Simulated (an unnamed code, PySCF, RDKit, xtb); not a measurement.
# C2H2NSi+: from the formula to a structure, part 2 of 2

Task: start from the formula C2H2NSi+ (charge +1), draw up candidate structures, narrow them down in stages, and characterise the one that lies lowest at 298.15 K.

xtb, the unnamed code and PySCF; isolated molecules. The steps go on from the part before.

### Step 11. Putting it together

Energies in kcal/mol from c389a; G adds the thermal terms to the CCSD(T)/def2-TZVPP energy. The columns left of the relaxed level are at the tight-binding geometries.

| label | SMILES | spin | GFN2-xTB | HF/STO-3G | r2SCAN-D4/def2-SVP | PBE0-D3(BJ)/pcseg-1 | HF/def2-TZVPP | MP2/def2-TZVPP | CCSD(T)/def2-TZVPP | G | share at equilibrium | T1 |
| --- | --- | --- | --- | --- | --- | --- | --- | --- | --- | --- | --- | --- |
| c389a | C=C=[N+]=[Si] | singlet | 0.0 | 0.0 | 0.0 | 0.0 | 0.0 | 0.0 | 0.0 | 0.0 | 100.0 % | 0.019 |
| c677a | [NH+]#CC=[Si] | singlet | 20.6 | 27.6 | 15.9 | 13.6 | 16.5 | 11.3 | 13.5 | 11.7 | < 0.1 % | 0.018 |
| c869a | [NH2+]=C=C=[Si] | singlet | 21.5 | 21.7 | 16.4 | 15.4 | 19.4 | 13.7 | 15.8 | 16.8 | < 0.1 % | 0.018 |

Lowest found: c389a, `C=C=[N+]=[Si]`, a singlet of point group C2v. Bond lengths: C1–C2 1.293 Å, C2–N3 1.229 Å, N3–Si4 1.644 Å, C1–H5 1.093 Å, C1–H6 1.093 Å. Angles: C1–C2–N3 180.0°, C2–N3–Si4 180.0°, C2–C1–H5 120.1°, C2–C1–H6 120.1°, H5–C1–H6 119.7°.

```xyz
6

C    -3.7009    1.5186   -0.4275
C    -2.5560    1.9979   -0.0659
N    -1.4673    2.4538    0.2778
Si   -0.0114    3.0635    0.7377
H    -4.0485    0.5649   -0.0234
H    -4.3245    2.0658   -1.1384
```

### Step 12. Density, orbitals and dipole (PBE0/def2-TZVPD)

input.yaml

```yaml
crystal:
  periodic: [false, false, false]
  atoms:
    - {symbol: C, position_ang: [-3.700860, 1.518627, -0.427536]}
    - {symbol: C, position_ang: [-2.555985, 1.997946, -0.065940]}
    - {symbol: N, position_ang: [-1.467326, 2.453773, 0.277820]}
    - {symbol: Si, position_ang: [-0.011394, 3.063458, 0.737660]}
    - {symbol: H, position_ang: [-4.048503, 0.564949, -0.023441]}
    - {symbol: H, position_ang: [-4.324508, 2.065765, -1.138423]}
basis:
  gaussian:
    orbitals: def2-TZVPD
hamiltonian:
  xc: pbe0
total_charge: 1
output: {forces: true, orbitals: {seedname: orbitals}}
```

Command:

```
dft run input.yaml --threads 2 --pin off --max-ram 4350MiB --events-out events.jsonl --progress --plain --runs-dir runs
```

Standard output, shortened:

```text
Warning: RAYON_NUM_THREADS=2 ignored (pool sized by the plan → 2); use --threads N
Functional definition: PBE0
  name "PBE0"
[...]
925 factors; their error is unknown
[...]
mean field -11458.62190543 eV, -421.0965880916 hartree, gradient 3.2e-5 eV, S^2 0.000000; 0 other end points of the search recorded, 0 dependent functions left out
[...]
reference -11458.62193365 eV, -421.0965891289 hartree; 17, 17 occupied and 155, 155 virtual orbitals, 925 factors
Total energy: -11458.62193365 eV, -421.0965891289 hartree
Atom 0 at    -3.700860     1.518627    -0.427536 Å, force     0.086913     0.036550     0.027491 eV/Å
Atom 1 at    -2.555985     1.997946    -0.065940 Å, force     0.109150     0.045628     0.034240 eV/Å
Atom 2 at    -1.467326     2.453773     0.277820 Å, force     0.164041     0.068736     0.052056 eV/Å
Atom 3 at    -0.011394     3.063458     0.737660 Å, force    -0.519491    -0.217585    -0.164115 eV/Å
Atom 4 at    -4.048503     0.564949    -0.023441 Å, force     0.054968     0.168441    -0.075138 eV/Å
Atom 5 at    -4.324508     2.065765    -1.138423 Å, force     0.104420    -0.101770     0.125466 eV/Å
Dipole moment:     0.205924     0.086258     0.065052 e Å
```

Wall time 15 s (2 threads of AMD EPYC (Zen 3), shared host); peak memory 0.33 GiB.

### Step 13. Frequencies after a tight-binding relaxation (GFN2-xTB)

start.xyz

```xyz
6
c389a
C     -3.700860     1.518627    -0.427536
C     -2.555985     1.997946    -0.065940
N     -1.467326     2.453773     0.277820
Si    -0.011394     3.063458     0.737660
H     -4.048503     0.564949    -0.023441
H     -4.324508     2.065765    -1.138423
```

Command:

```
xtb start.xyz --gfn 2 --ohess tight --chrg 1
```

Standard output, shortened:

```text
* xtb version 6.7.1
[...]
          :  # basis functions                  24          :
[...]
          :  # electrons                        18          :
[...]
          :  Hamiltonian                  GFN2-xTB          :
[...]
          :  net charge                          1          :
          :  unpaired electrons                  0          :
[...]
   *** convergence criteria satisfied after 13 iterations ***
[...]
   *** GEOMETRY OPTIMIZATION CONVERGED AFTER 10 ITERATIONS ***
[...]
   *** convergence criteria satisfied after 3 iterations ***
[...]
         ::                     SUMMARY                     ::
         :::::::::::::::::::::::::::::::::::::::::::::::::::::
         :: total energy              -9.457229315673 Eh    ::
         :: gradient norm              0.000080220924 Eh/a0 ::
         :: HOMO-LUMO gap              2.127385063880 eV    ::
         ::.................................................::
         :: SCC energy                -9.649306000015 Eh    ::
         :: -> isotropic ES            0.102224419080 Eh    ::
         :: -> anisotropic ES         -0.013756541486 Eh    ::
         :: -> anisotropic XC          0.006093395020 Eh    ::
         :: -> dispersion             -0.002745357320 Eh    ::
         :: repulsion energy           0.192076684342 Eh    ::
         :: add. restraining           0.000000000000 Eh    ::
         :: total charge               1.000000000000 e     ::
         :::::::::::::::::::::::::::::::::::::::::::::::::::::
[...]
         9        2.0000           -0.5895817             -16.0433 (HOMO)
        10                         -0.5114018             -13.9160 (LUMO)
[...]
     #   Z          covCN         q      C6AA      α(0)
     1   6 C        2.833    -0.108    30.715     9.082
     2   6 C        1.905     0.166    27.114     8.410
     3   7 N        1.733    -0.073    23.330     7.147
     4  14 Si       0.835     0.641   210.451    31.526
     5   1 H        0.926     0.187     1.167     1.689
     6   1 H        0.926     0.187     1.167     1.689
[...]
          | TOTAL ENERGY               -9.457229315673 Eh   |
          | TOTAL ENTHALPY             -9.418705146118 Eh   |
          | TOTAL FREE ENERGY          -9.451510783149 Eh   |
          | GRADIENT NORM               0.000080230532 Eh/α |
[...]
```

### Step 14. Electronic excitations (TD-B3LYP/def2-SVPD)

An in-house driver calls PySCF's response routines at TD-B3LYP/def2-SVPD; it has no typed input.

Standard output:

```text
coarse grid: 6104 points
cycle   1  E = -421.0386181941  dE =  7.517e-01  |g| = 4.383e-01  |ddm| = 4.438e+00
cycle   2  E = -420.8238613345  dE =  2.148e-01  |g| = 8.864e-01  |ddm| = 1.675e+00
cycle   3  E = -421.0961432570  dE = -2.723e-01  |g| = 1.222e-01  |ddm| = 1.061e+00
cycle   4  E = -421.1004976421  dE = -4.354e-03  |g| = 5.999e-02  |ddm| = 2.051e-01
cycle   5  E = -421.1014736502  dE = -9.760e-04  |g| = 8.983e-03  |ddm| = 9.245e-02
cycle   6  E = -421.1014792597  dE = -5.610e-06  |g| = 7.450e-03  |ddm| = 1.629e-02
cycle   7  E = -421.1014952311  dE = -1.597e-05  |g| = 9.186e-04  |ddm| = 6.842e-03
cycle   8  E = -421.1014955994  dE = -3.683e-07  |g| = 1.899e-04  |ddm| = 2.229e-03
final grid: 56080 points
cycle   9  E = -421.1605169382  dE = -9.019e-06  |g| = 2.671e-03  |ddm| = 6.510e-02
cycle  10  E = -421.1605130102  dE =  3.928e-06  |g| = 4.432e-03  |ddm| = 7.467e-03
cycle  11  E = -421.1605188839  dE = -5.874e-06  |g| = 4.123e-04  |ddm| = 5.108e-03
cycle  12  E = -421.1605189415  dE = -5.762e-08  |g| = 7.997e-05  |ddm| = 6.686e-04
cycle  13  E = -421.1605189418  dE = -2.623e-10  |g| = 7.575e-05  |ddm| = 1.621e-04
cycle  14  E = -421.1605189436  dE = -1.856e-09  |g| = 6.167e-06  |ddm| = 8.864e-05
cycle  15  E = -421.1605189436  dE = -9.663e-12  |g| = 2.967e-06  |ddm| = 1.465e-05
converged SCF energy = -421.1605189436

Static polarisability (au): isotropic 60.284, principal 35.369 36.925 108.557

Singlet excitations
state   eV       nm        f      main configurations
  1   2.1651    572.6   0.00000   H->L 0.99
  2   4.2580    291.2   0.20921   H->L+1 0.87, H-2->L 0.12
  3   5.1277    241.8   0.00000   H->L+2 0.97
  4   5.4669    226.8   0.07126   H-1->L 0.97
  5   6.5104    190.4   0.00000   H-3->L 0.91
  6   6.5334    189.8   0.52811   H-2->L 0.80, H->L+1 0.10
  7   6.5696    188.7   0.00000   H-2->L+1 0.93
  8   6.6098    187.6   0.09651   H-1->L+1 0.83, H->L+3 0.14

Triplet excitations (Tamm-Dancoff, eV): 1.9294 2.6138 3.6680
```

The roots found:

| excited state | energy (eV) | strength |
| --- | --- | --- |
| 1 | 2.165 | 0.0000 |
| 2 | 4.258 | 0.2092 |
| 3 | 5.128 | 0.0000 |
| 4 | 5.467 | 0.0713 |
| 5 | 6.510 | 0.0000 |
| 6 | 6.533 | 0.5281 |
| 7 | 6.570 | 0.0000 |
| 8 | 6.610 | 0.0965 |

### Step 15. NMR shieldings (GIAO PBE0/pcSseg-1)

An in-house driver calls PySCF's response routines at GIAO PBE0/pcSseg-1; it has no typed input.

Standard output:

```text
coarse grid: 6104 points
cycle   1  E = -420.9338125240  dE =  7.839e-01  |g| = 4.118e-01  |ddm| = 2.395e+00
cycle   2  E = -420.8122073848  dE =  1.216e-01  |g| = 7.333e-01  |ddm| = 1.197e+00
cycle   3  E = -420.9858760620  dE = -1.737e-01  |g| = 9.066e-02  |ddm| = 7.300e-01
cycle   4  E = -420.9880202069  dE = -2.144e-03  |g| = 4.942e-02  |ddm| = 1.125e-01
cycle   5  E = -420.9886665926  dE = -6.464e-04  |g| = 9.960e-03  |ddm| = 4.385e-02
cycle   6  E = -420.9886790799  dE = -1.249e-05  |g| = 5.047e-03  |ddm| = 8.955e-03
cycle   7  E = -420.9886856932  dE = -6.613e-06  |g| = 1.369e-03  |ddm| = 4.000e-03
final grid: 56080 points
cycle   8  E = -421.0107265880  dE = -8.996e-06  |g| = 3.615e-03  |ddm| = 1.686e-02
cycle   9  E = -421.0107229911  dE =  3.597e-06  |g| = 4.723e-03  |ddm| = 5.806e-03
cycle  10  E = -421.0107294557  dE = -6.465e-06  |g| = 9.316e-04  |ddm| = 4.504e-03
cycle  11  E = -421.0107297437  dE = -2.880e-07  |g| = 2.421e-04  |ddm| = 1.123e-03
cycle  12  E = -421.0107297566  dE = -1.291e-08  |g| = 6.923e-05  |ddm| = 1.985e-04
cycle  13  E = -421.0107297577  dE = -1.101e-09  |g| = 1.001e-05  |ddm| = 4.703e-05
cycle  14  E = -421.0107297577  dE = -2.183e-11  |g| = 3.599e-06  |ddm| = 1.002e-05
converged SCF energy = -421.0107297577

GIAO shielding tensors (ppm)
atom      isotropic    diamagn.    paramagn.     s11        s22        s33       span
  0 C      153.383     257.375    -103.992     70.039    171.855    218.256    148.217
  1 C      -59.107     261.621    -320.729    -74.629    -67.159    -35.534     39.095
  2 N       19.102     333.360    -314.258    -83.501    -70.109    210.916    294.417
  3 Si     236.424     875.733    -639.308    129.208    220.236    359.828    230.620
  4 H       25.364      28.806      -3.443     23.130     24.807     28.154      5.024
  5 H       25.363      22.073       3.290     23.130     24.808     28.151      5.021
```

Isotropic shieldings (absolute, not shifts):

| atoms | shielding (ppm) |
| --- | --- |
| C1 | 153.4 |
| C2 | -59.1 |
| N3 | 19.1 |
| Si4 | 236.4 |
| H5 | 25.36 |
| H6 | 25.36 |

### Step 16. One electron fewer at the same geometry (PBE0/def2-TZVPD)

input.yaml

```yaml
crystal:
  periodic: [false, false, false]
  atoms:
    - {symbol: C, position_ang: [-3.700860, 1.518627, -0.427536]}
    - {symbol: C, position_ang: [-2.555985, 1.997946, -0.065940]}
    - {symbol: "N", position_ang: [-1.467326, 2.453773, 0.277820]}
    - {symbol: Si, position_ang: [-0.011394, 3.063458, 0.737660]}
    - {symbol: H, position_ang: [-4.048503, 0.564949, -0.023441]}
    - {symbol: H, position_ang: [-4.324508, 2.065765, -1.138423]}
basis:
  gaussian:
    orbitals: def2-TZVPD
total_charge: 2
magnetization:
  spin_polarized: true
  initial_magnetization: 1
hamiltonian:
  xc: {name: PBE0}
```

Command:

```
dft run input.yaml --threads 2 --pin off --max-ram 4350MiB --events-out events.jsonl --progress --plain --runs-dir runs
```

Standard output:

```text
Warning: RAYON_NUM_THREADS=2 ignored (pool sized by the plan → 2); use --threads N
[... 2 set-up lines as earlier in the session ...]
  parameter a = 0.25
  parameter kappa = 0.804
  parameter beta = 0.06672455060314922
  exchange = (1 - a)*pbe_x(kappa = kappa, mu = beta*pi^2/3) + a*exact_x
  correlation = pbe_c(beta = beta)
925 factors; their error is unknown
mean field evaluation 1: about -11385.3415 eV, gradient 8.9e1 eV
mean field evaluation 2: about -10713.2381 eV, gradient 3.0e2 eV
mean field evaluation 4: about -11438.3240 eV, gradient 2.9e1 eV
mean field evaluation 8: about -11443.8506 eV, gradient 4.6e-1 eV
mean field evaluation 16: about -11443.8655 eV, gradient 9.2e-4 eV
mean field -11443.86551693 eV, -420.5543008166 hartree, gradient 1.3e-5 eV, S^2 0.758904; 0 other end points of the search recorded, 0 dependent functions left out
reference -11443.86554385 eV, -420.5543018058 hartree; 17, 16 occupied and 155, 156 virtual orbitals, 925 factors
Total energy: -11443.86554385 eV, -420.5543018058 hartree
```

It took 18 s on 2 threads of AMD EPYC (Zen 3), shared host; peak memory 0.41 GiB.

Difference from the parent: 14.76 eV.

### Step 17. One electron more at the same geometry (PBE0/def2-TZVPD)

input.yaml

```yaml
basis:
  gaussian:
    orbitals: def2-TZVPD
crystal:
  periodic: [false, false, false]
  atoms:
    - {symbol: C, position_ang: [-3.700860, 1.518627, -0.427536]}
    - {symbol: C, position_ang: [-2.555985, 1.997946, -0.065940]}
    - {symbol: N, position_ang: [-1.467326, 2.453773, 0.277820]}
    - {symbol: Si, position_ang: [-0.011394, 3.063458, 0.737660]}
    - {symbol: H, position_ang: [-4.048503, 0.564949, -0.023441]}
    - {symbol: H, position_ang: [-4.324508, 2.065765, -1.138423]}
magnetization:
  spin_polarized: true
  initial_magnetization: 1
hamiltonian:
  xc: pbe0
scf:
  lower_state_search: off
```

Command:

```
dft run input.yaml --threads 2 --pin off --max-ram 4350MiB --events-out events.jsonl --progress --plain --runs-dir runs
```

Standard output, shortened:

```text
Warning: RAYON_NUM_THREADS=2 ignored (pool sized by the plan → 2); use --threads N
[... 2 set-up lines as earlier in the session ...]
[...]
925 factors; their error is unknown
[...]
mean field -11465.59902228 eV, -421.3529924068 hartree, gradient 6.8e-6 eV, S^2 0.771706; 0 other end points of the search recorded, 0 dependent functions left out
reference -11465.59905235 eV, -421.3529935115 hartree; 18, 17 occupied and 154, 155 virtual orbitals, 925 factors
Total energy: -11465.59905235 eV, -421.3529935115 hartree
Checks for a lower state left out: stability, starts, cluster_reference, orbital_swaps, neighbouring_geometries, increment
```

Wall time 16 s (2 threads of AMD EPYC (Zen 3), shared host); peak memory 0.41 GiB.

Parent less the species with the added electron: 6.98 eV.

### Step 18. The triplet at the same geometry (PBE0/def2-TZVPD)

Edit input.yaml of step 17 so:

```diff
@@ -8,3 +8,3 @@
     - {symbol: C, position_ang: [-2.555985, 1.997946, -0.065940]}
-    - {symbol: N, position_ang: [-1.467326, 2.453773, 0.277820]}
+    - {symbol: "N", position_ang: [-1.467326, 2.453773, 0.277820]}
     - {symbol: Si, position_ang: [-0.011394, 3.063458, 0.737660]}
@@ -14,6 +14,5 @@
   spin_polarized: true
-  initial_magnetization: 1
+  initial_magnetization: 2
+total_charge: 1
 hamiltonian:
-  xc: pbe0
-scf:
-  lower_state_search: off
+  xc: {name: PBE0}
```

Command:

```
dft run input.yaml --threads 2 --pin off --max-ram 4350MiB --events-out events.jsonl --progress --plain --runs-dir runs
```

Standard output, shortened:

```text
Warning: RAYON_NUM_THREADS=2 ignored (pool sized by the plan → 2); use --threads N
[... 7 set-up lines as earlier in the session ...]
925 factors; their error is unknown
mean field evaluation 1: about -11423.9624 eV, gradient 7.1e1 eV
mean field evaluation 2: about -11128.9767 eV, gradient 2.1e2 eV
mean field evaluation 4: about -11451.7046 eV, gradient 2.9e1 eV
mean field evaluation 8: about -11456.7515 eV, gradient 2.5e-1 eV
mean field evaluation 16: about -11456.7641 eV, gradient 3.8e-4 eV
mean field -11456.76407110 eV, -421.0283139392 hartree, gradient 2.3e-5 eV, S^2 2.021629; 2 other end points of the search recorded, 0 dependent functions left out
reference -11456.76410091 eV, -421.0283150348 hartree; 18, 16 occupied and 154, 156 virtual orbitals, 925 factors
Total energy: -11456.76410091 eV, -421.0283150348 hartree
```

It took 24 s on 2 threads of AMD EPYC (Zen 3), shared host; peak memory 0.41 GiB.

It lies 1.86 eV above the singlet.

### Step 19. Stability of the closed-shell solution (PBE0/def2-SVP)

input.py

```python
# C=C=[N+]=[Si]
from pyscf import gto, dft

system = gto.M(
    atom='''
C       -3.700860       1.518627      -0.427536
C       -2.555985       1.997946      -0.065940
N       -1.467326       2.453773       0.277820
Si      -0.011394       3.063458       0.737660
H       -4.048503       0.564949      -0.023441
H       -4.324508       2.065765      -1.138423
''',
    spin=0,
    max_memory=3100,
    basis='def2-svp',
    verbose=3,
    charge=1,
)

mf = dft.RKS(system, xc='pbe0')
mf = mf.density_fit(auxbasis='def2-universal-jkfit')
mf.max_cycle = 100
mf.grids.level = 3
mf.kernel()
if not mf.converged:
    mf = mf.newton().run(mf.mo_coeff, mf.mo_occ)

e_final = mf.e_tot
print('E(%s) = %.9f' % ('PBE0', e_final))
mo_i, mo_e, stable_i, stable_e = mf.stability(internal=True, external=True, return_status=True)
print('stable: internal', stable_i, 'external', stable_e)
```

Command:

```
OMP_NUM_THREADS=2 python input.py
```

Standard output:

```text
converged SCF energy = -420.849456519188
E(PBE0) = -420.849456519
<class 'pyscf.df.df_jk.DFRKS'> wavefunction is stable in the internal stability analysis
<class 'pyscf.df.df_jk.DFRKS'> wavefunction is stable in the real -> complex stability analysis
<class 'pyscf.df.df_jk.DFRKS'> wavefunction is stable in the RHF/RKS -> UHF/UKS stability analysis
stable: internal True external True
```

### Step 20. What came out

What follows sums up all 2 parts.

| quantity | value |
| --- | --- |
| lowest structure found | C=C=[N+]=[Si], singlet, C2v |
| next finalist | [NH+]#CC=[Si], singlet, 11.7 kcal/mol higher in G |
| share at equilibrium, among the finalists | 100.0 % |
| funnel | 110 starts, 63 minima at GFN2-xTB, 8 screening runs, 3 relaxed, 3 ranked |
| harmonic wavenumbers, lowest and highest (PBE0-D3(BJ)/pcseg-1) | 147 and 3257 cm⁻¹ |
| rotational constants, same geometry | 9.364, 0.08915, 0.08831 cm⁻¹ |
| HOMO energy (PBE0/def2-TZVPD) | -12.66 eV |
| LUMO energy (PBE0/def2-TZVPD) | -8.86 eV |
| HOMO–LUMO gap (PBE0/def2-TZVPD) | 3.80 eV |
| lowest excitation (TD-B3LYP/def2-SVPD) | 2.17 eV (f = 0.000) |
| strongest of the states computed, same level | 6.53 eV (f = 0.528) |
| lowest triplet excitation, same level, Tamm-Dancoff | 1.93 eV |
| vertical ionisation energy | 14.76 eV |
| vertical recombination energy (electron added) | 6.98 eV |
| vertical triplet less singlet | +1.86 eV |

The lowest structure found is `C=C=[N+]=[Si]`. The margin of 11.7 kcal/mol over the next finalist is beyond the usual error of the last level; it says nothing of structures that weren't ranked. GFN2-xTB, HF/STO-3G, r2SCAN-D4/def2-SVP, PBE0-D3(BJ)/pcseg-1, HF/def2-TZVPP and MP2/def2-TZVPP already put its bonding pattern lowest among the structures in one piece. Lowest found is not proven lowest: the search is finite, and each finalist counts with one conformer. Patterns outside the rules of the enumeration were met only by chance.
